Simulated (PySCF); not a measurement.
# C₅H₆O₂: NMR shifts, electronic excitations and K edges in gas and solvents, part 2 of 2

PySCF 2.14.0. Atoms count from 0.

## 8. Excited states and response: CAM-B3LYP/def2-SVPD

Job settings and geometry (Å):

```
{"job": {"kind": "uv", "xc": "CAM-B3LYP", "basis": "def2-SVPD", "dynamic": true, "nstates": 6, "ntriplets": 0}, "charge": 0, "multiplicity": 1}
C     -2.088299     0.076021     0.593719
O     -1.084012     0.882696     0.044166
C      0.109577     0.293988    -0.115515
C      1.247049     0.958628    -0.674984
C      2.245331     0.032400    -0.664248
O      1.818016    -1.131289    -0.149973
C      0.512100    -0.981656     0.188430
H     -2.282734    -0.810622    -0.037423
H     -1.818497    -0.267869     1.609078
H     -3.001095     0.682241     0.650843
H      1.288626     1.984759    -1.030701
H      3.284282     0.065579    -0.982827
H      0.019019    -1.845868     0.620900
```

Method: TDDFT CAM-B3LYP/def2-SVPD, vertical, gas phase, core orbitals frozen in the response.

The log of the run:

```text
coarse grid: 11328 points
cycle   1  E = -344.0046505128  dE =  1.477e+00  |g| = 5.909e-01  |ddm| = 6.801e+00
cycle   2  E = -343.9880712538  dE =  1.658e-02  |g| = 7.046e-01  |ddm| = 1.506e+00
cycle   3  E = -344.0734961300  dE = -8.542e-02  |g| = 6.776e-02  |ddm| = 7.573e-01
cycle   4  E = -344.0742258323  dE = -7.297e-04  |g| = 2.961e-02  |ddm| = 1.470e-01
cycle   5  E = -344.0744154436  dE = -1.896e-04  |g| = 9.174e-03  |ddm| = 5.455e-02
cycle   6  E = -344.0744321488  dE = -1.671e-05  |g| = 3.902e-03  |ddm| = 2.172e-02
cycle   7  E = -344.0744354258  dE = -3.277e-06  |g| = 5.611e-04  |ddm| = 5.632e-03
final grid: 110688 points
cycle   8  E = -344.1508281014  dE = -3.383e-05  |g| = 3.394e-03  |ddm| = 9.214e-02
cycle   9  E = -344.1508278558  dE =  2.455e-07  |g| = 3.822e-03  |ddm| = 1.221e-02
cycle  10  E = -344.1508305685  dE = -2.713e-06  |g| = 4.776e-04  |ddm| = 4.248e-03
cycle  11  E = -344.1508306104  dE = -4.190e-08  |g| = 1.518e-04  |ddm| = 8.124e-04
cycle  12  E = -344.1508306158  dE = -5.369e-09  |g| = 4.135e-05  |ddm| = 3.570e-04
cycle  13  E = -344.1508306161  dE = -3.348e-10  |g| = 1.411e-05  |ddm| = 7.535e-05
converged SCF energy = -344.1508306161

Static polarisability (au): isotropic 64.047, principal 45.321 65.426 81.396

Singlet excitations
state   eV       nm        f      main configurations
  1   6.0224    205.9   0.10939   H->L+1 0.96
  2   6.1885    200.3   0.01256   H->L 0.86
  3   6.6505    186.4   0.00717   H->L+2 0.40, H->L+3 0.40
  4   6.8372    181.3   0.05656   H-1->L+1 0.72, H->L+6 0.15, H->L+8 0.10
  5   6.8649    180.6   0.01507   H->L+3 0.43, H->L+2 0.39
  6   7.3853    167.9   0.02542   H->L+4 0.38, H-1->L+2 0.28, H-1->L 0.14
```

It took 30 s on 1 thread of Intel Xeon Platinum 8488C, shared host; peak memory 0.91 GiB.

The orbitals next to the gap, with their largest atomic shares:

| orbital | eV | atoms |
| --- | --- | --- |
| HOMO−3 | -11.39 | O1 30 %, C0 20 %, C2 15 % |
| HOMO−2 | -11.07 | O1 40 %, C0 11 %, C2 10 % |
| HOMO−1 | -8.71 | C3 34 %, C4 18 %, O5 17 % |
| HOMO | -7.62 | C6 32 %, C2 18 %, O1 15 % |
| LUMO | 1.34 | C0 28 %, H8 11 %, H7 11 % |
| LUMO+1 | 1.39 | C4 25 %, O5 19 %, C3 17 % |
| LUMO+2 | 1.83 | C4 24 %, O5 16 %, H11 15 % |

With each of the 6 states as a Gaussian band of 0.4 eV half-width at 1/e, the curve within the window shown has maxima at 205 nm (ε 4,900), 181 nm (ε 3,400) L/(mol cm). Beyond the last state computed it falls off for lack of states. The curve at chosen wavelengths:

nm, ε (L/mol/cm) and a bar:
```
      161        621 #
      164       1013 ###
      166       1286 #####
      169       1713 ########
      172       2207 ###########
      174       2571 ##############
      177       3077 #################
      180       3367 ###################
      182       3389 ###################
      185       3221 ##################
      188       3015 #################
      190       2982 #################
      193       3198 ##################
      196       3706 ######################
      199       4323 ##########################
      201       4671 ############################
      204       4940 ##############################
      207       4813 #############################
      209       4517 ###########################
      212       3840 #######################
      215       3025 #################
      217       2480 #############
      220       1741 ########
      223       1150 ####
      225        844 ##
      228        509
```

Ground-state properties from the same run:

| property | computed |
| --- | --- |
| dipole moment (D) | 0.97 |
| polarisability (Å³) | 9.49 |
| HOMO–LUMO gap (eV) | 8.96 |
| −ε(HOMO) (eV) | 7.62 |
| C6 with itself (au) | 1746 |

## 9. TDDFT and polarisability: CAM-B3LYP/def2-SVPD in chloroform

Settings changed since step 8:

```diff
@@ -1,2 +1,2 @@
-{"job": {"kind": "uv", "xc": "CAM-B3LYP", "basis": "def2-SVPD", "dynamic": true, "nstates": 6, "ntriplets": 0}, "charge": 0, "multiplicity": 1}
+{"job": {"kind": "uv", "xc": "CAM-B3LYP", "basis": "def2-SVPD", "solvent": "chloroform", "nstates": 6, "ntriplets": 0}, "charge": 0, "multiplicity": 1}
 C     -2.088299     0.076021     0.593719
```

Level: TDDFT CAM-B3LYP/def2-SVPD, vertical, IEF-PCM chloroform (non-equilibrium linear response), core orbitals frozen in the response.

The log of the run:

```text
coarse grid: 11328 points
cycle   1  E = -344.0124739108  dE =  1.469e+00  |g| = 5.814e-01  |ddm| = 6.821e+00
cycle   2  E = -343.9990829116  dE =  1.339e-02  |g| = 6.820e-01  |ddm| = 1.416e+00
cycle   3  E = -344.0785379347  dE = -7.946e-02  |g| = 6.601e-02  |ddm| = 7.113e-01
cycle   4  E = -344.0792451209  dE = -7.072e-04  |g| = 2.837e-02  |ddm| = 1.442e-01
cycle   5  E = -344.0794197263  dE = -1.746e-04  |g| = 8.453e-03  |ddm| = 5.093e-02
cycle   6  E = -344.0794343106  dE = -1.458e-05  |g| = 3.156e-03  |ddm| = 1.843e-02
cycle   7  E = -344.0794363857  dE = -2.075e-06  |g| = 4.743e-04  |ddm| = 4.415e-03
final grid: 110688 points
cycle   8  E = -344.1557942386  dE = -3.406e-05  |g| = 3.402e-03  |ddm| = 9.224e-02
cycle   9  E = -344.1557940645  dE =  1.741e-07  |g| = 3.787e-03  |ddm| = 1.225e-02
cycle  10  E = -344.1557967202  dE = -2.656e-06  |g| = 4.745e-04  |ddm| = 4.125e-03
cycle  11  E = -344.1557967613  dE = -4.111e-08  |g| = 1.472e-04  |ddm| = 7.824e-04
cycle  12  E = -344.1557967664  dE = -5.145e-09  |g| = 3.957e-05  |ddm| = 3.488e-04
cycle  13  E = -344.1557967667  dE = -3.106e-10  |g| = 1.231e-05  |ddm| = 6.788e-05
converged SCF energy = -344.1557967667

Static polarisability (au): isotropic 78.339, principal 55.709 82.388 96.919

Singlet excitations
state   eV       nm        f      main configurations
  1   5.9277    209.2   0.14665   H->L 0.97
  2   6.2300    199.0   0.01244   H->L+1 0.87
  3   6.6757    185.7   0.00688   H->L+2 0.52, H->L+3 0.31
  4   6.8047    182.2   0.07101   H-1->L 0.74, H->L+5 0.16
  5   7.0058    177.0   0.03264   H->L+3 0.54, H->L+2 0.27
  6   7.4402    166.6   0.02811   H-1->L+1 0.45, H-1->L+2 0.14, H->L+4 0.14
```

It took 26 s on 1 thread of Intel Xeon Platinum 8488C, shared host; peak memory 0.94 GiB.

This run: HOMO -7.65 eV, LUMO 1.37 eV; lowest singlet 5.93 eV.

## 10. TDDFT and polarisability: CAM-B3LYP/def2-SVPD in dimethylsulfoxide

Settings changed since step 9:

```diff
@@ -1,2 +1,2 @@
-{"job": {"kind": "uv", "xc": "CAM-B3LYP", "basis": "def2-SVPD", "solvent": "chloroform", "nstates": 6, "ntriplets": 0}, "charge": 0, "multiplicity": 1}
+{"job": {"kind": "uv", "xc": "CAM-B3LYP", "basis": "def2-SVPD", "solvent": "dimethylsulfoxide", "nstates": 6, "ntriplets": 0}, "charge": 0, "multiplicity": 1}
 C     -2.088299     0.076021     0.593719
```

Level: TDDFT CAM-B3LYP/def2-SVPD, vertical, IEF-PCM dimethylsulfoxide (non-equilibrium linear response), core orbitals frozen in the response.

The log of the run:

```text
coarse grid: 11328 points
cycle   1  E = -344.0153387170  dE =  1.466e+00  |g| = 5.784e-01  |ddm| = 6.828e+00
cycle   2  E = -344.0029684513  dE =  1.237e-02  |g| = 6.747e-01  |ddm| = 1.396e+00
cycle   3  E = -344.0805923306  dE = -7.762e-02  |g| = 6.550e-02  |ddm| = 6.972e-01
cycle   4  E = -344.0812963171  dE = -7.040e-04  |g| = 2.782e-02  |ddm| = 1.415e-01
cycle   5  E = -344.0814643565  dE = -1.680e-04  |g| = 8.214e-03  |ddm| = 4.991e-02
cycle   6  E = -344.0814782939  dE = -1.394e-05  |g| = 2.930e-03  |ddm| = 1.744e-02
cycle   7  E = -344.0814800666  dE = -1.773e-06  |g| = 4.624e-04  |ddm| = 4.072e-03
final grid: 110688 points
cycle   8  E = -344.1578230366  dE = -3.414e-05  |g| = 3.409e-03  |ddm| = 9.223e-02
cycle   9  E = -344.1578228873  dE =  1.494e-07  |g| = 3.781e-03  |ddm| = 1.232e-02
cycle  10  E = -344.1578255301  dE = -2.643e-06  |g| = 4.725e-04  |ddm| = 4.094e-03
cycle  11  E = -344.1578255710  dE = -4.087e-08  |g| = 1.456e-04  |ddm| = 7.769e-04
cycle  12  E = -344.1578255761  dE = -5.117e-09  |g| = 3.789e-05  |ddm| = 3.514e-04
cycle  13  E = -344.1578255764  dE = -2.884e-10  |g| = 1.204e-05  |ddm| = 6.668e-05
converged SCF energy = -344.1578255764

Static polarisability (au): isotropic 85.260, principal 62.121 90.726 102.933

Singlet excitations
state   eV       nm        f      main configurations
  1   5.9226    209.3   0.14691   H->L 0.97
  2   6.2326    198.9   0.01113   H->L+1 0.88
  3   6.6840    185.5   0.00613   H->L+2 0.61, H->L+3 0.23
  4   6.8096    182.1   0.06985   H-1->L 0.73, H->L+5 0.17
  5   7.0828    175.0   0.04110   H->L+3 0.61, H->L+2 0.18, H-1->L+1 0.10
  6   7.4559    166.3   0.02229   H-1->L+1 0.55, H-1->L+3 0.12, H->L+2 0.08
```

Wall time 24 s (1 thread of Intel Xeon Platinum 8488C, shared host); peak memory 0.88 GiB.

This run: HOMO -7.67 eV, LUMO 1.34 eV; lowest singlet 5.92 eV.

## 11. K-edge absorption: BHandHLYP/aug-pcX-1+pcseg-1

Settings changed since step 10:

```diff
@@ -1,2 +1,2 @@
-{"job": {"kind": "uv", "xc": "CAM-B3LYP", "basis": "def2-SVPD", "solvent": "dimethylsulfoxide", "nstates": 6, "ntriplets": 0}, "charge": 0, "multiplicity": 1}
+{"job": {"kind": "xas", "xc": "BHandHLYP", "basis": {"default": "aug-pcX-1", "H": "pcseg-1"}}, "charge": 0, "multiplicity": 1}
 C     -2.088299     0.076021     0.593719
```

Method: core-valence-separated TDA BHandHLYP/aug-pcX-1 H:pcseg-1, K edges, non-relativistic, gas phase.

The log of the run:

```text
coarse grid: 11328 points
cycle   1  E = -344.1854661408  dE =  1.550e+00  |g| = 5.706e-01  |ddm| = 4.988e+00
cycle   2  E = -344.1926791289  dE = -7.213e-03  |g| = 5.813e-01  |ddm| = 1.017e+00
cycle   3  E = -344.2469315895  dE = -5.425e-02  |g| = 7.528e-02  |ddm| = 5.172e-01
cycle   4  E = -344.2477988058  dE = -8.672e-04  |g| = 2.606e-02  |ddm| = 8.228e-02
cycle   5  E = -344.2479374969  dE = -1.387e-04  |g| = 8.665e-03  |ddm| = 3.665e-02
cycle   6  E = -344.2479526780  dE = -1.518e-05  |g| = 2.933e-03  |ddm| = 1.187e-02
cycle   7  E = -344.2479545706  dE = -1.893e-06  |g| = 5.554e-04  |ddm| = 3.335e-03
final grid: 110688 points
cycle   8  E = -344.3011183078  dE = -9.522e-05  |g| = 3.304e-03  |ddm| = 5.040e-02
cycle   9  E = -344.3011186692  dE = -3.614e-07  |g| = 2.570e-03  |ddm| = 6.506e-03
cycle  10  E = -344.3011198506  dE = -1.181e-06  |g| = 6.350e-04  |ddm| = 2.588e-03
cycle  11  E = -344.3011199093  dE = -5.870e-08  |g| = 2.139e-04  |ddm| = 7.050e-04
cycle  12  E = -344.3011199188  dE = -9.449e-09  |g| = 1.901e-05  |ddm| = 1.843e-04
cycle  13  E = -344.3011199189  dE = -1.293e-10  |g| = 1.346e-05  |ddm| = 4.984e-05
converged SCF energy = -344.3011199189

C K edge
   eV          f      from atoms
  283.683   0.05109   C3
  284.379   0.06377   C4
  284.858   0.05448   C6
  285.414   0.07132   C2
  285.967   0.01548   C3
  286.775   0.00672   C3
  286.836   0.03192   C0
  286.921   0.02207   C6
  286.990   0.00035   C3
  287.136   0.00225   C3
  287.214   0.00909   C0
  287.297   0.02026   C4
  287.335   0.00293   C3
  287.428   0.00586   C3
  287.645   0.00087   C3
  287.721   0.03730   C0
  287.786   0.00121   C3
  287.798   0.01332   C6
  287.808   0.03747   C0
  287.862   0.00838   C2
  287.950   0.02056   C2
  288.172   0.00314   C6
  288.314   0.00161   C2
  288.324   0.01422   C4

O K edge
   eV          f      from atoms
  532.973   0.03125   O5
  534.247   0.01533   O1
  534.555   0.01112   O1
  534.644   0.00547   O1
  535.522   0.00027   O5
  535.609   0.00937   O1
  535.766   0.00031   O1
  535.805   0.00004   O1
  536.158   0.00863   O5
  536.168   0.00314   O1
  536.226   0.01906   O1
  536.294   0.00459   O5
```

Wall time 26 s (1 thread of Intel Xeon Platinum 8488C, shared host); peak memory 0.94 GiB.

## 12. Run by run: NMR shifts

Shifts (ppm) of some atoms, chosen among heavy atoms and hydrogens apart, with basis size and wall time:

| run | C4 | C6 | C0 | H11 | H12 | O5 | O1 | functions | time |
| --- | --- | --- | --- | --- | --- | --- | --- | --- | --- |
| PBE0/pcSseg-1 in chloroform | 147.3 | 124.9 | 57.7 | 7.34 | 7.12 | 275.7 | 77.9 | 149 | 15 s |
| PBE0/pcSseg-1 in dimethylsulfoxide | 148.0 | 125.8 | 58.2 | 7.42 | 7.22 | 277.3 | 79.1 | 149 | 13 s |
| PBE0/pcSseg-1 in tetrahydrofuran | 147.5 | 125.2 | 57.9 | 7.37 | 7.15 | 276.3 | 78.4 | 149 | 13 s |
| WP04/pcSseg-1 in chloroform | 147.7 | 127.7 | 59.3 | 7.13 | 6.90 | 264.7 | 79.6 | 149 | 14 s |
| wB97X-D/pcSseg-1 in chloroform | 149.2 | 126.1 | 58.0 | 7.36 | 7.12 | 269.8 | 71.0 | 149 | 17 s |

## 13. Run by run: electronic excitations

Excitations and ground-state properties, with basis size and wall time:

| run | lowest singlet (eV) | brightest (eV) | f | gap (eV) | α (Å³) | μ (D) | functions | time |
| --- | --- | --- | --- | --- | --- | --- | --- | --- |
| CAM-B3LYP/def2-SVPD | 6.02 | 6.02 | 0.109 | 8.96 | 9.49 | 0.97 | 194 | 30 s |
| CAM-B3LYP/def2-SVPD in chloroform | 5.93 | 5.93 | 0.147 | 9.01 | 11.61 | 1.17 | 194 | 26 s |
| CAM-B3LYP/def2-SVPD in dimethylsulfoxide | 5.92 | 5.92 | 0.147 | 9.01 | 12.63 | 1.25 | 194 | 24 s |

The continuum's effect on the ground state:

| solvent | ε | polarisation energy (Eh) | μ (D) |
| --- | --- | --- | --- |
| chloroform | 4.71 | -0.0055 | 1.17 |
| dimethylsulfoxide | 46.83 | -0.0080 | 1.25 |

## 14. Outcome

The summary covers parts 1 to 2.

| quantity | value |
| --- | --- |
| point group | Cs |
| rotational constants (main isotopes) | 7.63, 2.05, 1.63 GHz |
| ¹³C shifts against TMS (PBE0/pcSseg-1, chloroform) | 157.5, 147.3, 124.9, 109.5, 57.7 ppm |
| ¹H shifts against TMS (PBE0/pcSseg-1, chloroform, means over atoms taken as alike) | 7.34, 7.12, 6.49, 3.70 ppm |
| ¹⁷O shifts against H2O (PBE0/pcSseg-1, chloroform) | 275.7, 77.9 ppm |
| lowest singlet (CAM-B3LYP/def2-SVPD) | 6.02 eV (206 nm), f = 0.109 |
| C K edge | first line 283.68 eV, strongest 285.41 eV (f = 0.071) |
| O K edge | first line 532.97 eV, strongest 532.97 eV (f = 0.031) |
| range of the shift of O5 (PBE0/pcSseg-1 runs) | 275.7 to 277.3 ppm |
| range of the lowest singlet | 5.92 to 6.02 eV |

What this shows: Over 9 steps the energy fell by 0.142 eV; of the close pairs, C2–C3 changed most, 1.471 to 1.431 Å. At PBE0/pcSseg-1: The largest span, 343 ppm, is at O5, where the paramagnetic term is -332 ppm. NICS(1)zz of -25 ppm above the planar ring from C2 marks a diatropic (aromatic) ring current. The lowest singlet, at 6.02 eV, is HOMO→LUMO+1 0.96 and is bright. At the C edge the strongest single line lifts a 1s electron of C2 into several orbitals, led by LUMO+12 (weight 0.38), 1.7 eV above the first line. At the O edge the strongest single line lifts a 1s electron of O5 into LUMO+2 (weight 0.74), and it is the first line. Absolute edge energies from this method are off by several eV; spacings are better. The lowest singlet runs from 5.92 eV (CAM-B3LYP/def2-SVPD in dimethylsulfoxide) to 6.02 eV (CAM-B3LYP/def2-SVPD), while the orbital gap spans 8.96 to 9.01 eV. The lowest state need not be the same one in every run. The continuum holds electrostatics alone: no hydrogen bonds to the solvent, and the gas-phase geometry is kept.
